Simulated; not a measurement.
# LaP: one candidate of a structure search

The task: take a trial cell of LaP to zero force and stress.

Method: DFT PBE, scalar-relativistic, plane waves, PAW.

## (1) Starting point

The structure is trigonal, space group R3m (No. 160). The conventional cell has a = 4.397 Å, b = 4.397 Å, c = 19.730 Å, α = 90.00°, β = 90.00°, γ = 120.00°. La (site symmetry 3m) has 3 P at 2.85 Å as nearest neighbours. P (site symmetry 3m) is surrounded by 3 La at 2.85 Å.

Structure file:

```xyz
2
Lattice="2.1985 1.2693 6.5766 -2.1985 1.2693 6.5766 0.0000 -2.5386 6.5766" Properties=species:S:1:pos:R:3 pbc="T T T"
La    0.0000    0.0000   16.5602
P     0.0000    0.0000    4.6987
```

Recipe of the guess: random cell by space group and Wyckoff sites (R3m, No. 160). The dimensions are guesses.

## (2) The guess as it stands, on a coarse mesh

input.yaml reads:

```yaml
crystal:
  lattice:
    - [2.19845994, 1.26928144, 6.57662214]
    - [-2.19845994, 1.26928144, 6.57662214]
    - [0.0, -2.53856287, 6.57662214]
  atoms:
    - { symbol: La, position: [0.83934607, 0.83934607, 0.83934607] }
    - { symbol: P, position: [0.23815297, 0.23815297, 0.23815297] }
basis:
  ecutwfc: 420
kpoints:
  mp_grid: { grid: [6, 6, 6] }
hamiltonian:
  xc: pbe
scf:
  occupations: { method: gaussian, width: 0.1 }
  lower_state_search: "off"
output:
  forces: true
  stress: true
  eigenvalues: true
```

On the command line:

```
> dft run input.yaml --threads 1 --pin off --max-ram 2560MiB --backend cpu --events-out ev --progress --plain --runs-dir out
```

Log, cut to the lines that bear on the results:

```text
Warning: RAYON_NUM_THREADS=1 ignored (pool sized by the plan → 1); use --threads N
[...]
Pseudopotentials: kind: paw
Pseudopotential: La, paw, valence charge 11, recommended cutoff 420 eV (normal), La.paw
Pseudopotential: P, paw, valence charge 5, recommended cutoff 420 eV (normal), P.paw
Functional definition: PBE
[...]
Crystal: 2 atoms, lattice volume = 110.111 Å³
Basis set: ecut = 420 eV, 2163 PW (Γ), FFT grids on a1−a3, a2−a3, a3, exchange–correlation on 60×60×96 points (8 copies of the dense FFT grid, shifted against one another)
Bands: 12, of which v1, the nominal top of the filled ones, is band 8 counted from 1 (7 counted from 0)
Symmetry: 6 space group operations
Space group: R3m (ITA 160), of the structure as read, at distance tolerance 4.8e-5 Å
k-points: 32 of 216 (time reversal used)
[...]
SCF iter   1: F=—  HF=-7006.785493 eV  |F-HF|=—  |Δ(HF+E_count)|=         —  Δρ=1.16e-2  dr2=9.35e-1  ethr=1.77e-3  ⟨swp⟩=4.8  Hψ=2104  notcnv=0
[...]
SCF iter   9: F=-7006.595421 eV  HF=-7006.595421 eV  |F-HF|=1.50e-10  |Δ(HF+E_count)|=   1.30e-8  Δρ=1.47e-6  dr2=5.88e-9  ethr=6.25e-10  ⟨swp⟩=9.5  Hψ=2449  notcnv=0
[...]
SCF converged after 9 iterations
Free energy (F): -7006.595421 eV
[...]
E sigma→0 (E₀):  -7006.595421 eV
Fermi energy:    2.941800 eV
[...]
--- Forces (eV/Å), atoms counted from 1 ---
  atom   1  La     0.00000000     0.00000000     1.02971487
  atom   2  P      0.00000000    -0.00000000    -1.02977731
[...]
--- Stress (GPa, compression-positive) ---
       -1.135318       0.000000       0.000000
        0.000000      -1.135318      -0.000000
        0.000000      -0.000000      -3.819381
  P = ⅓ Tr σ = -2.0300 GPa (-20.300 kbar)
--- Band table (eV; the first three rows and the last of 32) ---
  k-point 0: bands = ["-29.7263", "-13.6017", "-13.2752", "-13.2752", "-5.3124", "1.3392", "1.9494", "1.9494", "3.3915", "4.7815", "4.8554", "4.8554"]
[...]
```

Run time: 5.8 s. Hardware: 1 thread of Arm Neoverse V1, shared host; peak memory 0.37 GiB.

The probe gives pressure -2.0 GPa, largest force 1.03 eV/Å, gap on this mesh 0.92 eV. A cheap, loose relaxation comes first.

## (3) Rough relaxation on the coarse mesh

Changes to input.yaml since step 2:

```diff
@@ -21 +21,6 @@
   eigenvalues: true
+relax:
+  adjacent_minimum: "off"
+  f_tol: 0.04
+  max_steps: 70
+  cell: { stress_tol: 0.4 }
```

On the command line:

```
> dft run input.yaml --threads 1 --pin off --max-ram 2560MiB --backend cpu --events-out ev --progress --plain --runs-dir out
```

Log:

```text
Warning: RAYON_NUM_THREADS=1 ignored (pool sized by the plan → 1); use --threads N
basis.fft_grid_basis auto: the FFT boxes are laid along the combinations [[1, 0, -1], [0, 1, -1], [0, 0, 1]] of the cell's own vectors, 4.397, 4.397 and 7.050 Å long. The dense box has 30×30×48 points. Along the cell's own vectors, as sized, it would have 48×48×48, 2.56 times as many. Of the 6 symmetry operations that the crystal satisfies within crystal.symmetry.tolerance (time reversal apart; of a slab, those that keep its plane) the dense box along the cell's own vectors carries 6, and the one as laid loses 4 of those. basis.fft_grid_basis: typed keeps the cell's own vectors: state it where this run's energies or levels are differenced outside the engine with another run's, or held beside a run that keeps those vectors.
Engine: dft, aarch64-unknown-linux-gnu
Pseudopotentials: kind: paw
Pseudopotential: La, paw, valence charge 11, recommended cutoff 420 eV (normal), La.paw
Pseudopotential: P, paw, valence charge 5, recommended cutoff 420 eV (normal), P.paw
Functional definition: PBE
  parameter kappa = 0.804
  parameter beta = 0.06672455060314922
  exchange = pbe_x(kappa = kappa, mu = beta*pi^2/3)
  correlation = pbe_c(beta = beta)
Crystal: 2 atoms, lattice volume = 110.111 Å³
Basis set: ecut = 420 eV, 2163 PW (Γ), FFT grids on a1−a3, a2−a3, a3, exchange–correlation on 60×60×96 points (8 copies of the dense FFT grid, shifted against one another)
Bands: 12, of which v1, the nominal top of the filled ones, is band 8 counted from 1 (7 counted from 0)
Symmetry: 6 space group operations
Space group: R3m (ITA 160), of the structure as read, at distance tolerance 4.8e-5 Å
k-points: 32 of 216 (time reversal used)
Non-local potential: La, projectors of the file, l = 0: 3, l = 1: 2, l = 2: 2, l = 3: 3
Non-local potential: P, projectors of the file, l = 0: 2, l = 1: 2, l = 2: 2
PAW form: soft (Blöchl's): semilocal exchange-correlation on the pseudo side does not see the compensation charge
PAW one-centre angular grid: La, 590 points (default); XC on 64 Gauss nodes
PAW one-centre angular grid: P, 110 points (default); XC on 64 Gauss nodes
Initial density: superposition of atomic densities (neutral atoms: chi_scale 0, normalization atom), corrected by the library's trained network
Initial wavefunctions: pseudopotential atomic-orbital guess
Functional: x = pbe(κ = 0.804, μ = 0.2195149727645171), c = pbe(β = 0.06672455060314922)
SCF iter   1: F=—  HF=-7006.785493 eV  |F-HF|=—  |Δ(HF+E_count)|=         —  Δρ=1.16e-2  dr2=9.35e-1  ethr=1.77e-3  ⟨swp⟩=4.8  Hψ=2104  notcnv=0
preconditioner: auto → none  [insulator: Δε(μ)=1.314 eV  Ē_g=4.878 eV  σ=0.100 eV  W_gap=1.00  n_scr=16 (ndim 8)  ℏωp=10.0 eV  f_vac=0.211  D(μ)=0.00/eV (n_scr^D=0)  ε∞_Penn≈5.2]
SCF iter   2: F=—  HF=-7006.870576 eV  |F-HF|=—  |Δ(HF+E_count)|=   8.51e-2  Δρ=1.89e-2  dr2=1.65e0  ethr=1.77e-3  ⟨swp⟩=3.9  Hψ=1232  notcnv=0
SCF iter   3: F=—  HF=-7006.598986 eV  |F-HF|=—  |Δ(HF+E_count)|=   2.72e-1  Δρ=3.69e-3  dr2=3.64e-2  ethr=1.77e-3  ⟨swp⟩=4.8  Hψ=1022  notcnv=0
SCF iter   4: F=—  HF=-7006.595720 eV  |F-HF|=—  |Δ(HF+E_count)|=   3.27e-3  Δρ=1.36e-3  dr2=5.55e-3  ethr=2.28e-4  ⟨swp⟩=2.1  Hψ=748  notcnv=0
SCF iter   5: F=—  HF=-7006.595375 eV  |F-HF|=—  |Δ(HF+E_count)|=   3.44e-4  Δρ=3.55e-4  dr2=3.45e-4  ethr=3.47e-5  ⟨swp⟩=2.0  Hψ=485  notcnv=0
SCF iter   6: F=—  HF=-7006.595409 eV  |F-HF|=—  |Δ(HF+E_count)|=   3.39e-5  Δρ=8.50e-5  dr2=9.08e-6  ethr=2.16e-6  ⟨swp⟩=2.8  Hψ=695  notcnv=0
SCF iter   7: F=—  HF=-7006.595421 eV  |F-HF|=—  |Δ(HF+E_count)|=   1.18e-5  Δρ=2.68e-5  dr2=2.44e-6  ethr=5.68e-8  ⟨swp⟩=2.3  Hψ=575  notcnv=0
SCF iter   8: F=—  HF=-7006.595421 eV  |F-HF|=—  |Δ(HF+E_count)|=   3.79e-7  Δρ=6.92e-6  dr2=1.41e-7  ethr=1.52e-8  ⟨swp⟩=2.0  Hψ=512  notcnv=0
SCF iter   9: F=-7006.595421 eV  HF=-7006.595421 eV  |F-HF|=7.64e-11  |Δ(HF+E_count)|=   1.37e-8  Δρ=1.46e-6  dr2=5.73e-9  ethr=6.25e-10  ⟨swp⟩=9.6  Hψ=2458  notcnv=0
SCF 1 converged in 9 iterations: F = -7006.595421 eV  dr2 = 5.73e-9
relax step   1: F+E_penalty+E_count = -7006.59542143 eV  Δ(F+E_penalty+E_count) = +0.000e0 eV  max|allowed force component| = 1.030e0 eV/Å  Δτ_max = 0.0000 Å  P = -2.030 GPa  Ω = 110.111 Å³  (9 SCF iters, dr2 threshold 1.00e-7 eV, accepted)
Crystal: 2 atoms, lattice volume = 108.578 Å³
Basis set: ecut = 420 eV, 2133 PW (Γ), FFT grids on a1−a3, a2−a3, a3, exchange–correlation on 60×60×96 points (8 copies of the dense FFT grid, shifted against one another)
Initial density: handed on by an earlier stage of this run
Initial wavefunctions: those handed on with the density
iter 1 solved again at ethr=9.08e-4 eV; its pass at ethr=3.10e-3 eV (dr2=1.45e-1 eV) is discarded
SCF iter   1: F=—  HF=-7006.822907 eV  |F-HF|=—  |Δ(HF+E_count)|=         —  Δρ=1.01e-2  dr2=1.49e-1  ethr=9.08e-4  ⟨swp⟩=1.0  Hψ=4508  notcnv=0
preconditioner: auto → none  [insulator: Δε(μ)=1.362 eV  Ē_g=4.910 eV  σ=0.100 eV  W_gap=1.00  n_scr=16 (ndim 8)  ℏωp=10.1 eV  f_vac=0.276  D(μ)=0.00/eV (n_scr^D=0)  ε∞_Penn≈5.2]
SCF iter   2: F=—  HF=-7006.792588 eV  |F-HF|=—  |Δ(HF+E_count)|=   3.03e-2  Δρ=4.65e-3  dr2=2.11e-2  ethr=9.08e-4  ⟨swp⟩=6.4  Hψ=1124  notcnv=0  defer=1
SCF iter   3: F=—  HF=-7006.792905 eV  |F-HF|=—  |Δ(HF+E_count)|=   3.17e-4  Δρ=2.45e-3  dr2=8.08e-3  ethr=1.32e-4  ⟨swp⟩=2.9  Hψ=870  notcnv=0
SCF iter   4: F=—  HF=-7006.792885 eV  |F-HF|=—  |Δ(HF+E_count)|=   1.95e-5  Δρ=1.04e-3  dr2=1.83e-3  ethr=5.05e-5  ⟨swp⟩=2.5  Hψ=689  notcnv=0
SCF iter   5: F=—  HF=-7006.792933 eV  |F-HF|=—  |Δ(HF+E_count)|=   4.72e-5  Δρ=1.94e-4  dr2=5.74e-5  ethr=1.14e-5  ⟨swp⟩=2.0  Hψ=488  notcnv=0
SCF iter   6: F=—  HF=-7006.792975 eV  |F-HF|=—  |Δ(HF+E_count)|=   4.27e-5  Δρ=5.12e-5  dr2=3.84e-6  ethr=3.59e-7  ⟨swp⟩=2.8  Hψ=669  notcnv=0
SCF iter   7: F=—  HF=-7006.792977 eV  |F-HF|=—  |Δ(HF+E_count)|=   1.65e-6  Δρ=1.16e-5  dr2=2.01e-7  ethr=2.40e-8  ⟨swp⟩=2.7  Hψ=641  notcnv=0
SCF iter   8: F=-7006.792977 eV  HF=-7006.792977 eV  |F-HF|=1.55e-8  |Δ(HF+E_count)|=   6.91e-8  Δρ=4.03e-6  dr2=1.30e-8  ethr=1.25e-9  ⟨swp⟩=9.7  Hψ=2716  notcnv=0
SCF 2 converged in 8 iterations: F = -7006.792977 eV  dr2 = 1.30e-8
relax step   2: F+E_penalty+E_count = -7006.79297697 eV  Δ(F+E_penalty+E_count) = -1.976e-1 eV  max|allowed force component| = 2.486e-1 eV/Å  Δτ_max = 0.1966 Å  P = +1.816 GPa  Ω = 108.578 Å³  energy of the carried Pulay correction = +3.879e-5 eV  (8 SCF iters, dr2 threshold 2.00e-7 eV, accepted)
Crystal: 2 atoms, lattice volume = 110.783 Å³
Basis set: ecut = 420 eV, 2199 PW (Γ), FFT grids on a1−a3, a2−a3, a3, exchange–correlation on 60×60×96 points (8 copies of the dense FFT grid, shifted against one another)
iter 1 solved again at ethr=7.66e-5 eV; its pass at ethr=3.10e-3 eV (dr2=1.23e-2 eV) is discarded
SCF iter   1: F=—  HF=-7006.890080 eV  |F-HF|=—  |Δ(HF+E_count)|=         —  Δρ=2.82e-3  dr2=1.23e-2  ethr=7.66e-5  ⟨swp⟩=2.0  Hψ=4952  notcnv=0
preconditioner: auto → none  [insulator: Δε(μ)=1.171 eV  Ē_g=4.802 eV  σ=0.100 eV  W_gap=1.00  n_scr=14 (ndim 8)  ℏωp=10.0 eV  f_vac=0.275  D(μ)=0.00/eV (n_scr^D=0)  ε∞_Penn≈5.3]
SCF iter   2: F=—  HF=-7006.890129 eV  |F-HF|=—  |Δ(HF+E_count)|=   4.92e-5  Δρ=1.21e-3  dr2=3.20e-3  ethr=7.66e-5  ⟨swp⟩=2.4  Hψ=561  notcnv=0
SCF iter   3: F=—  HF=-7006.890435 eV  |F-HF|=—  |Δ(HF+E_count)|=   3.06e-4  Δρ=7.55e-4  dr2=8.15e-4  ethr=2.00e-5  ⟨swp⟩=2.6  Hψ=572  notcnv=0
SCF iter   4: F=—  HF=-7006.890731 eV  |F-HF|=—  |Δ(HF+E_count)|=   2.96e-4  Δρ=4.55e-4  dr2=3.21e-4  ethr=5.10e-6  ⟨swp⟩=2.0  Hψ=514  notcnv=0
SCF iter   5: F=—  HF=-7006.890781 eV  |F-HF|=—  |Δ(HF+E_count)|=   4.93e-5  Δρ=1.04e-4  dr2=1.63e-5  ethr=2.01e-6  ⟨swp⟩=2.0  Hψ=480  notcnv=0
SCF iter   6: F=—  HF=-7006.890813 eV  |F-HF|=—  |Δ(HF+E_count)|=   3.20e-5  Δρ=1.69e-5  dr2=4.28e-7  ethr=1.02e-7  ⟨swp⟩=2.6  Hψ=666  notcnv=0
SCF iter   7: F=-7006.890813 eV  HF=-7006.890813 eV  |F-HF|=1.39e-8  |Δ(HF+E_count)|=   5.70e-7  Δρ=3.45e-6  dr2=1.42e-8  ethr=1.25e-9  ⟨swp⟩=10.3  Hψ=2710  notcnv=0
SCF 3 converged in 7 iterations: F = -7006.890813 eV  dr2 = 1.42e-8
relax step   3: F+E_penalty+E_count = -7006.89081327 eV  Δ(F+E_penalty+E_count) = -9.784e-2 eV  max|allowed force component| = 2.976e-2 eV/Å  Δτ_max = 0.0278 Å  P = +0.274 GPa  Ω = 110.783 Å³  energy of the carried Pulay correction = -1.683e-5 eV  (7 SCF iters, dr2 threshold 2.00e-7 eV, accepted)
[... from here on, the SCF cycles and remarks between the steps are left out ...]
relax step   4: F+E_penalty+E_count = -7006.94501969 eV  Δ(F+E_penalty+E_count) = -5.421e-2 eV  max|allowed force component| = 5.566e-3 eV/Å  Δτ_max = 0.0171 Å  P = -0.622 GPa  Ω = 108.874 Å³  energy of the carried Pulay correction = +3.126e-5 eV  (6 SCF iters, dr2 threshold 2.00e-7 eV, accepted)
relax step   5: F+E_penalty+E_count = -7007.00007707 eV  Δ(F+E_penalty+E_count) = -5.506e-2 eV  max|allowed force component| = 7.267e-2 eV/Å  Δτ_max = 0.0191 Å  P = -0.946 GPa  Ω = 103.677 Å³  energy of the carried Pulay correction = +1.665e-4 eV  (6 SCF iters, dr2 threshold 2.00e-7 eV, accepted)
relax step   6: F+E_penalty+E_count = -7007.08128540 eV  Δ(F+E_penalty+E_count) = -8.121e-2 eV  max|allowed force component| = 1.783e-1 eV/Å  Δτ_max = 0.0342 Å  P = -1.209 GPa  Ω = 97.606 Å³  energy of the carried Pulay correction = +3.332e-4 eV  (7 SCF iters, dr2 threshold 2.00e-7 eV, accepted)
relax step   7: F+E_penalty+E_count = -7007.19891670 eV  Δ(F+E_penalty+E_count) = -1.176e-1 eV  max|allowed force component| = 3.281e-1 eV/Å  Δτ_max = 0.0468 Å  P = -1.443 GPa  Ω = 91.139 Å³  energy of the carried Pulay correction = +5.218e-4 eV  (6 SCF iters, dr2 threshold 2.00e-7 eV, accepted)
relax step   8: F+E_penalty+E_count = -7007.36266106 eV  Δ(F+E_penalty+E_count) = -1.637e-1 eV  max|allowed force component| = 5.254e-1 eV/Å  Δτ_max = 0.0579 Å  P = -1.668 GPa  Ω = 84.535 Å³  energy of the carried Pulay correction = +7.274e-4 eV  (6 SCF iters, dr2 threshold 2.00e-7 eV, accepted)
relax step   9: F+E_penalty+E_count = -7007.57824573 eV  Δ(F+E_penalty+E_count) = -2.156e-1 eV  max|allowed force component| = 7.629e-1 eV/Å  Δτ_max = 0.0684 Å  P = -1.836 GPa  Ω = 77.924 Å³  energy of the carried Pulay correction = +9.478e-4 eV  (7 SCF iters, dr2 threshold 2.00e-7 eV, accepted)
relax step  10: F+E_penalty+E_count = -7007.83982195 eV  Δ(F+E_penalty+E_count) = -2.616e-1 eV  max|allowed force component| = 1.010e0 eV/Å  Δτ_max = 0.0784 Å  P = -1.785 GPa  Ω = 71.373 Å³  energy of the carried Pulay correction = +1.182e-3 eV  (7 SCF iters, dr2 threshold 2.00e-7 eV, accepted)
relax step  11: F+E_penalty+E_count = -7008.11800165 eV  Δ(F+E_penalty+E_count) = -2.782e-1 eV  max|allowed force component| = 1.193e0 eV/Å  Δτ_max = 0.0879 Å  P = -1.178 GPa  Ω = 64.929 Å³  energy of the carried Pulay correction = +1.429e-3 eV  (6 SCF iters, dr2 threshold 2.00e-7 eV, accepted)
relax step  12: F+E_penalty+E_count = -7008.40722629 eV  Δ(F+E_penalty+E_count) = -2.892e-1 eV  max|allowed force component| = 1.183e0 eV/Å  Δτ_max = 0.1508 Å  P = +0.423 GPa  Ω = 58.280 Å³  energy of the carried Pulay correction = +1.703e-3 eV  (6 SCF iters, dr2 threshold 2.00e-7 eV, accepted)
relax step  13: F+E_penalty+E_count = -7008.58403959 eV  Δ(F+E_penalty+E_count) = -1.768e-1 eV  max|allowed force component| = 9.384e-1 eV/Å  Δτ_max = 0.1947 Å  P = +2.377 GPa  Ω = 54.306 Å³  energy of the carried Pulay correction = +1.877e-3 eV  (6 SCF iters, dr2 threshold 2.00e-7 eV, accepted)
relax step  14: F+E_penalty+E_count = -7008.78769931 eV  Δ(F+E_penalty+E_count) = -2.037e-1 eV  max|allowed force component| = 6.153e-1 eV/Å  Δτ_max = 0.1954 Å  P = -0.708 GPa  Ω = 56.410 Å³  energy of the carried Pulay correction = +1.784e-3 eV  (6 SCF iters, dr2 threshold 2.00e-7 eV, accepted)
relax step  15: F+E_penalty+E_count = -7008.93991551 eV  Δ(F+E_penalty+E_count) = -1.522e-1 eV  max|allowed force component| = 2.251e-1 eV/Å  Δτ_max = 0.2000 Å  P = -0.373 GPa  Ω = 55.903 Å³  energy of the carried Pulay correction = +1.806e-3 eV  (7 SCF iters, dr2 threshold 2.00e-7 eV, accepted)
relax step  16: F+E_penalty+E_count = -7008.95090886 eV  Δ(F+E_penalty+E_count) = -1.099e-2 eV  max|allowed force component| = 1.396e-2 eV/Å  Δτ_max = 0.1139 Å  P = +0.823 GPa  Ω = 54.877 Å³  energy of the carried Pulay correction = +1.852e-3 eV  (7 SCF iters, dr2 threshold 2.00e-7 eV, accepted)
relax step  17: F+E_penalty+E_count = -7008.95226618 eV  Δ(F+E_penalty+E_count) = -1.357e-3 eV  max|allowed force component| = 1.029e-3 eV/Å  Δτ_max = 0.0071 Å  P = -0.365 GPa  Ω = 55.775 Å³  energy of the carried Pulay correction = +1.812e-3 eV  (5 SCF iters, dr2 threshold 2.00e-7 eV, accepted)
Basis set: ecut = 420 eV, 1067 PW (Γ), FFT grids on a1−a3, a2−a3, a3, exchange–correlation on 60×60×60 points (8 copies of the dense FFT grid, shifted against one another)
Initial wavefunctions: pseudopotential atomic-orbital guess (no wavefunctions were taken with the density)
iter 1 solved again at ethr=1.03e-7 eV; its pass at ethr=3.10e-3 eV (dr2=1.64e-5 eV) is discarded
SCF iter   1: F=—  HF=-7008.951664 eV  |F-HF|=—  |Δ(HF+E_count)|=         —  Δρ=1.13e-4  dr2=6.81e-7  ethr=1.03e-7  ⟨swp⟩=4.2  Hψ=3423  notcnv=0
preconditioner: auto → none  [insulator: Δε(μ)=0.120 eV  Ē_g=10.877 eV  σ=0.100 eV  W_gap=0.60  n_scr=14 (ndim 8)  ℏωp=18.6 eV  f_vac=0.000  D(μ)=0.25/eV (n_scr^D=0)  ε∞_Penn≈3.9]
SCF iter   2: F=—  HF=-7008.951671 eV  |F-HF|=—  |Δ(HF+E_count)|=   6.75e-6  Δρ=5.67e-5  dr2=1.73e-7  ethr=4.26e-9  ⟨swp⟩=2.9  Hψ=649  notcnv=0
SCF iter   3: F=—  HF=-7008.951673 eV  |F-HF|=—  |Δ(HF+E_count)|=   2.20e-6  Δρ=6.52e-6  dr2=4.68e-8  ethr=1.08e-9  ⟨swp⟩=2.0  Hψ=641  notcnv=0
SCF iter   4: F=-7008.951673 eV  HF=-7008.951673 eV  |F-HF|=7.40e-10  |Δ(HF+E_count)|=   9.19e-9  Δρ=1.62e-6  dr2=9.37e-10  ethr=8.00e-12  ⟨swp⟩=5.5  Hψ=2129  notcnv=0
SCF 18 converged in 4 iterations: F = -7008.951673 eV  dr2 = 9.37e-10
relax step  18: F+E_penalty+E_count = -7008.95167285 eV  Δ(F+E_penalty+E_count) = +5.933e-4 eV  max|allowed force component| = 1.069e-3 eV/Å  Δτ_max = 0.0000 Å  P = -0.369 GPa  Ω = 55.775 Å³  stress off target by 3.92e-1 GPa  SCF on the basis re-selected at this cell (its energy is not comparable with the rows above)  (4 SCF iters)
basis re-selected at this cell: Δ(F+E_penalty+E_count) = +5.933e-4 eV, ΔP = -0.004 GPa vs the last step (what re-selecting the basis moved, of the pressure what is left beyond the Pulay correction that the steps carried, after the strain that the cell walked since its last selection, with what the two solves' SCF thresholds leave and, on support functions, any second-order correction that the steps lacked; it is no measure of the basis error at this ecutwfc). The dense FFT grid was sized anew with the basis: this SCF ran on 30×30×30 points, the steps before it on 30×30×48, so part of this shift can come from that change (see relax.cell in the input reference). This SCF's stress stands 3.92e-1 GPa from its target on what of the cell is left free (relax.cell.stress_tol is 4.00e-1 GPa) and its largest allowed force component is 1.07e-3 eV/Å (relax.f_tol is 4.00e-2 eV/Å): within both
SCF converged after 4 iterations
Free energy (F): -7008.951673 eV
Harris-Foulkes:  -7008.951673 eV  (|F-HF|=7.40e-10)
Internal energy: -7008.950428 eV  (E = F + TS)
E sigma→0 (E₀):  -7008.951050 eV
Entropy (-TS):   -0.001245 eV (-0.623 meV/atom)
Fermi energy:    8.776290 eV
--- Per-component energies (eV) ---
  E_band       = -41.546450
  E_kinetic    = 260.725232
  E_local      = -399.023424  (includes V_loc(G=0)·N_el)
  E_nonlocal   = 129.773248
  E_hartree    = 123.382265
  E_xc         = -200.803735
  E_vxc        = -208.210083  (∫ρ·V_xc dr)
  E_paw        = -5986.072822  (= ΣΔE_a)
  E_vpaw       = -71.575720  (= ΣTr[D̂ρ^β])
  E_aug_tail   = 0.000003  (compensation charges beyond the density's cutoff)
  E_ewald      = -936.931194
  E_smearing   = -0.001245  (= −TS)
  E_closure    = -0.000000  (closes the sum)
  Σ components = -7008.951673   (vs F -7008.951673, Δ=0.00e0)
--- Forces (eV/Å), atoms counted from 1 ---
  atom   1  La    -0.00000000     0.00000000     0.00106877
  atom   2  P      0.00000000    -0.00000000    -0.00106849
  max |Σ_I F_I| component: 2.88e-7 eV/Å
--- Stress (GPa, compression-positive) ---
       -0.391675      -0.000000      -0.000000
       -0.000000      -0.391675       0.000000
       -0.000000       0.000000      -0.323162
  P = ⅓ Tr σ = -0.3688 GPa (-3.688 kbar)
--- Band table (eV; the first three rows and the last of 32) ---
  k-point 0: bands = ["-23.0764", "-6.5984", "-6.5984", "-6.5978", "-0.3750", "8.8321", "8.8321", "8.8358", "10.5444", "10.5444", "10.5535", "11.3008"]
  k-point 1: bands = ["-23.0655", "-6.7731", "-6.6103", "-6.6099", "-0.0391", "7.7956", "8.1942", "8.1988", "10.5459", "10.8653", "10.8719", "11.5695"]
  k-point 2: bands = ["-23.0436", "-7.0888", "-6.6340", "-6.6338", "0.6569", "6.3714", "7.4104", "7.4161", "10.8531", "11.3177", "11.3201", "11.6717"]
  k-point 31: bands = ["-23.0324", "-7.2338", "-6.6463", "-6.6463", "1.0393", "5.7522", "7.1160", "7.1160", "11.1698", "11.4261", "11.4261", "11.6880"]
--- Relaxed structure (17 steps of the walk, 17 accepted, 1 SCFs on fresh bases) ---
  F+E_penalty+E_count = -7008.95167285 eV   max|allowed force component| = 1.069e-3 eV/Å   (the final SCF, on the basis selected at the relaxed cell)
  cell:  # Å, volume = 55.7755 Å³
    - [2.1450568709118087, 1.23844916273478, 3.499251679553277]
    - [-2.1450568709118087, 1.23844916273478, 3.499251679553277]
    - [-8.807988330996039e-34, -2.4768983228091863, 3.4992516804948313]
  atoms:
    - { symbol: La, position: [0.78871809495862, 0.78871809495862, 0.7887180949586202] }
    - { symbol: P, position: [0.2887809450413801, 0.2887809450413801, 0.28878094504138013] }
```

It took 2 min on 1 thread of Arm Neoverse V1, shared host; peak memory 0.43 GiB.

The steps of the relaxation:

```csv
step,E - E(step 1) (eV/cell),largest force component (eV/Å),pressure (GPa),volume (Å³)
1,0.0000,1.0297,-2.03,110.11
2,-0.1976,0.2486,1.82,108.58
3,-0.2954,0.0298,0.27,110.78
4,-0.3496,0.0056,-0.62,108.87
5,-0.4047,0.0727,-0.95,103.68
6,-0.4859,0.1783,-1.21,97.61
7,-0.6035,0.3281,-1.44,91.14
8,-0.7672,0.5254,-1.67,84.53
9,-0.9828,0.7629,-1.84,77.92
10,-1.2444,1.0098,-1.78,71.37
11,-1.5226,1.1928,-1.18,64.93
12,-1.8118,1.1826,0.42,58.28
13,-1.9886,0.9384,2.38,54.31
14,-2.1923,0.6153,-0.71,56.41
15,-2.3445,0.2251,-0.37,55.90
16,-2.3555,0.0140,0.82,54.88
17,-2.3568,0.0010,-0.37,55.78
18,-2.3563,0.0011,-0.37,55.78
```

Step 1 is the start. Step 18 repeats the geometry before it on a plane-wave basis chosen anew for that cell, so its energy need not be comparable with the rows above.

Lengths and angles in the start's conventional setting:

|  | before | after | change |
| --- | --- | --- | --- |
| a (Å) | 4.397 | 4.290 | -2.4 % |
| b (Å) | 4.397 | 4.290 | -2.4 % |
| c (Å) | 19.730 | 10.498 | -46.8 % |
| volume (Å³/atom) | 55.06 | 27.89 | -49.3 % |
| shortest distance (Å) | 2.848 | 3.032 | +6.5 % |
| space group (0.01 Å) | R3m | Fm-3m | changed |

Forces and stress were held to the start's 6 operations: a distortion of lower symmetry was not tested.

(Part 1 of 2 ends here.)
